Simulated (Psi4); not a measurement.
# CH3Cl2Pb− (SMILES [CH3][Pb-]([Cl])[Cl]): MN15/def2-TZVP (density fitting, core potential, sweep point 3)

What is the vertical electron affinity of CH3Cl2Pb− at MN15/def2-TZVP (density fitting, core potential, sweep point 3)? 

Program for the calculation: Psi4 1.11.

4 further runs of the same task are left out: 4 set aside as unsound or not needed.

### Step 1. The structure to begin with

CH3Cl2Pb−: 7 atoms, total charge -1, spin state singlet. SMILES: `[CH3][Pb-]([Cl])[Cl]`. The shape comes from GFN2-xTB, which is rough for such elements, and wasn't checked as a minimum.

Bond lengths: C1–Pb2 2.401 Å, Pb2–Cl3 2.608 Å, Pb2–Cl4 2.609 Å, C1–H5 1.091 Å, C1–H6 1.085 Å, C1–H7 1.085 Å. Angles: C1–Pb2–Cl3 96.4°, C1–Pb2–Cl4 96.3°, Cl3–Pb2–Cl4 107.3°, Pb2–C1–H5 109.8°, Pb2–C1–H6 112.2°, Pb2–C1–H7 112.6°, H5–C1–H6 107.4°, H5–C1–H7 107.3°, H6–C1–H7 107.3°.

### Step 2. The energy at MN15/def2-TZVP (density fitting, core potential, sweep point 3)

calc.dat

```
memory 1600 MB

molecule system {
  -1 1
  C     -1.95295636    -0.00321253    -0.01948308
  Pb     2.19533263     0.00325033    -1.85758188
  Cl     3.86666311    -3.96213207     0.54613085
  Cl     3.84636745     3.97847820     0.54467576
  H     -3.36847461    -0.27355675    -1.49282695
  H     -2.38300133     1.76387036     0.92823347
  H     -2.20396868    -1.50667864     1.35085182
  units au
  symmetry c1
}

set basis def2-TZVP
set puream true
set scf_type df
set dft_radial_points 35
set dft_spherical_points 110

energy_value = energy('mn15')
```

Started as:

```console
$ psi4 -i calc.dat -o calc.out -n 1
```

calc.out:

```text
[...]
    !!!  WARNING: ECP capability is in beta. Please check occupations closely.  !!!
[...]
  Running in c1 symmetry.
[...]
  Nuclear repulsion =  280.760177241920758
[...]
  Multiplicity = 1
[...]
  Nalpha       = 33
  Nbeta        = 33
[...]
    Number of basis functions: 173
[...]
 WARNING: Atomic UHF is not converging! Try casting from a smaller basis or call Rob at CCMST.
   -------------------------
[...]
   @DF-RKS iter   1: -1152.35388162925187   -1.48122e+00   6.06015e-03 DIIS/ADIIS
[...]
   @DF-RKS iter   9: -1152.85259193643174   -8.44902e-08   5.22949e-07 DIIS
[...]
    Orbital Energies [Eh]
    ---------------------
    Doubly Occupied:
       1A   -100.132911     2A   -100.132825     3A     -9.865106
       4A     -8.938017     5A     -8.937929     6A     -6.953918
       7A     -6.953832     8A     -6.949817     9A     -6.949727
      10A     -6.949192    11A     -6.949106    12A     -5.250899
      13A     -3.118480    14A     -3.117596    15A     -3.111349
      16A     -0.710815    17A     -0.704445    18A     -0.701301
      19A     -0.697936    20A     -0.697003    21A     -0.623117
      22A     -0.610600    23A     -0.558478    24A     -0.373309
      25A     -0.277041    26A     -0.274331    27A     -0.192034
      28A     -0.178670    29A     -0.172228    30A     -0.161011
      31A     -0.157610    32A     -0.149964    33A     -0.095062
[...]
  @DF-RKS Final Energy: -1152.85259193643174
   => Energetics <=
    Nuclear Repulsion Energy =            280.7601772419207578
    One-Electron Energy =               -2234.1050690132060481
    Two-Electron Energy =                 845.6553631109894695
    DFT Exchange-Correlation Energy =     -45.1630632761359863
    Empirical Dispersion Energy =           0.0000000000000000
    VV10 Nonlocal Energy =                  0.0000000000000000
    Total Energy =                      -1152.8525919364317360
[...]
 Multipole Moments:
 ------------------------------------------------------------------------------------
     Multipole            Electronic (a.u.)      Nuclear  (a.u.)        Total (a.u.)
 ------------------------------------------------------------------------------------
 L = 1.  Multiply by 2.5417464519 to convert [e a0] to [Debye]
 Dipole X            :         -6.2741057            5.5674189           -0.7066868
 Dipole Y            :         -0.0526125            0.0491352           -0.0034773
 Dipole Z            :        -57.4501129           55.4820960           -1.9680169
 Magnitude           :                                                    2.0910545
[...]
```

Run time: 9.3 s. Hardware: 1 thread of Intel Xeon Platinum 8259CL at 2.50GHz (Skylake/Cascade Lake), shared host; peak memory 0.6 GiB.

### Step 3. Doublet [CH3Cl2Pb]2− at the same level

job.in

```
memory 1600 mb

molecule {
  -2 2
  C     -1.95295636    -0.00321253    -0.01948308
  Pb     2.19533263     0.00325033    -1.85758188
  Cl     3.86666311    -3.96213207     0.54613085
  Cl     3.84636745     3.97847820     0.54467576
  H     -3.36847461    -0.27355675    -1.49282695
  H     -2.38300133     1.76387036     0.92823347
  H     -2.20396868    -1.50667864     1.35085182
  units au
  symmetry c1
}

set basis def2-TZVP
set reference uks
set puream true
set scf_type df
set dft_radial_points 35
set dft_spherical_points 110
set maxiter 100

energy("mn15")
print_variables()
```

Started as:

```console
$ psi4 job.in job.out -n 1
```

job.out:

```text
[...]
    !!!  WARNING: ECP capability is in beta. Please check occupations closely.  !!!
[...]
  Running in c1 symmetry.
[...]
  Nuclear repulsion =  280.760177241920758
[...]
  Multiplicity = 2
[...]
  Nalpha       = 34
  Nbeta        = 33
[...]
    Number of basis functions: 173
[...]
 WARNING: Atomic UHF is not converging! Try casting from a smaller basis or call Rob at CCMST.
   -------------------------
[...]
   @DF-UKS iter   1: -1151.98606728806885   -1.11340e+00   6.77112e-03 ADIIS/DIIS
[...]
   @DF-UKS iter  10: -1152.68496028049390   -4.03420e-07   7.56055e-07 DIIS
[...]
   @S^2 Observed:                7.522987609E-01
[...]
    Orbital Energies [Eh]
    ---------------------
    Alpha Occupied:
       1A    -99.959777     2A    -99.959732     3A     -9.707109
       4A     -8.765738     5A     -8.765707     6A     -6.780190
       7A     -6.780140     8A     -6.777729     9A     -6.777695
      10A     -6.777670    11A     -6.777649    12A     -5.048951
      13A     -2.918566    14A     -2.912673    15A     -2.911703
      16A     -0.512100    17A     -0.509549    18A     -0.500946
      19A     -0.499379    20A     -0.496760    21A     -0.454340
      22A     -0.441686    23A     -0.401565    24A     -0.195106
      25A     -0.121914    26A     -0.121268    27A     -0.026895
      28A     -0.014627    29A     -0.008078    30A      0.002587
      31A      0.004276    32A      0.014187    33A      0.071977
      34A      0.210263
[...]
  @DF-UKS Final Energy: -1152.68496028049390
   => Energetics <=
    Nuclear Repulsion Energy =            280.7601772419207578
    One-Electron Energy =               -2245.5758785615389570
    Two-Electron Energy =                 857.4271465787875286
    DFT Exchange-Correlation Energy =     -45.2964055396629632
    Empirical Dispersion Energy =           0.0000000000000000
    VV10 Nonlocal Energy =                  0.0000000000000000
    Total Energy =                      -1152.6849602804938968
[...]
 Multipole Moments:
 ------------------------------------------------------------------------------------
     Multipole            Electronic (a.u.)      Nuclear  (a.u.)        Total (a.u.)
 ------------------------------------------------------------------------------------
 L = 1.  Multiply by 2.5417464519 to convert [e a0] to [Debye]
 Dipole X            :         -5.7986396            5.5674189           -0.2312206
 Dipole Y            :         -0.0597137            0.0491352           -0.0105785
 Dipole Z            :        -56.8509705           55.4820960           -1.3688745
 Magnitude           :                                                    1.3883055
[...]
```

Run time: 14 s. Hardware: 1 thread of Intel Xeon Platinum 8259CL at 2.50GHz (Skylake/Cascade Lake), shared host; peak memory 0.6 GiB.

### Step 4. What came out

Level: MN15/def2-TZVP (density fitting, core potential, sweep point 3).

```
                                                                quantity           value
                                         singlet CH3Cl2Pb−: total energy  -1152.85259 Eh
                                          singlet CH3Cl2Pb−: HOMO energy        -2.59 eV
                                          singlet CH3Cl2Pb−: LUMO energy         3.59 eV
singlet CH3Cl2Pb−: HOMO–LUMO gap (to an unbound level, set by the basis)         6.18 eV
                                      doublet [CH3Cl2Pb]2−: total energy  -1152.68496 Eh
                doublet [CH3Cl2Pb]2−: HOMO energy (highest over α and β)         5.72 eV
                 doublet [CH3Cl2Pb]2−: LUMO energy (lowest over α and β)         8.27 eV
                                              doublet [CH3Cl2Pb]2−: ⟨S²⟩           0.752
                     vertical electron affinity (to the doublet dianion)       -4.561 eV
```

What this shows: The dianion lies 4.56 eV (105 kcal/mol) above the anion: the electron isn't bound at this level, and such a value depends on the basis. Without diffuse functions anions come out too high. The HOMO (doublet [CH3Cl2Pb]2−) lies at positive energy, 5.72 eV; only total energies tell whether the electron is bound.
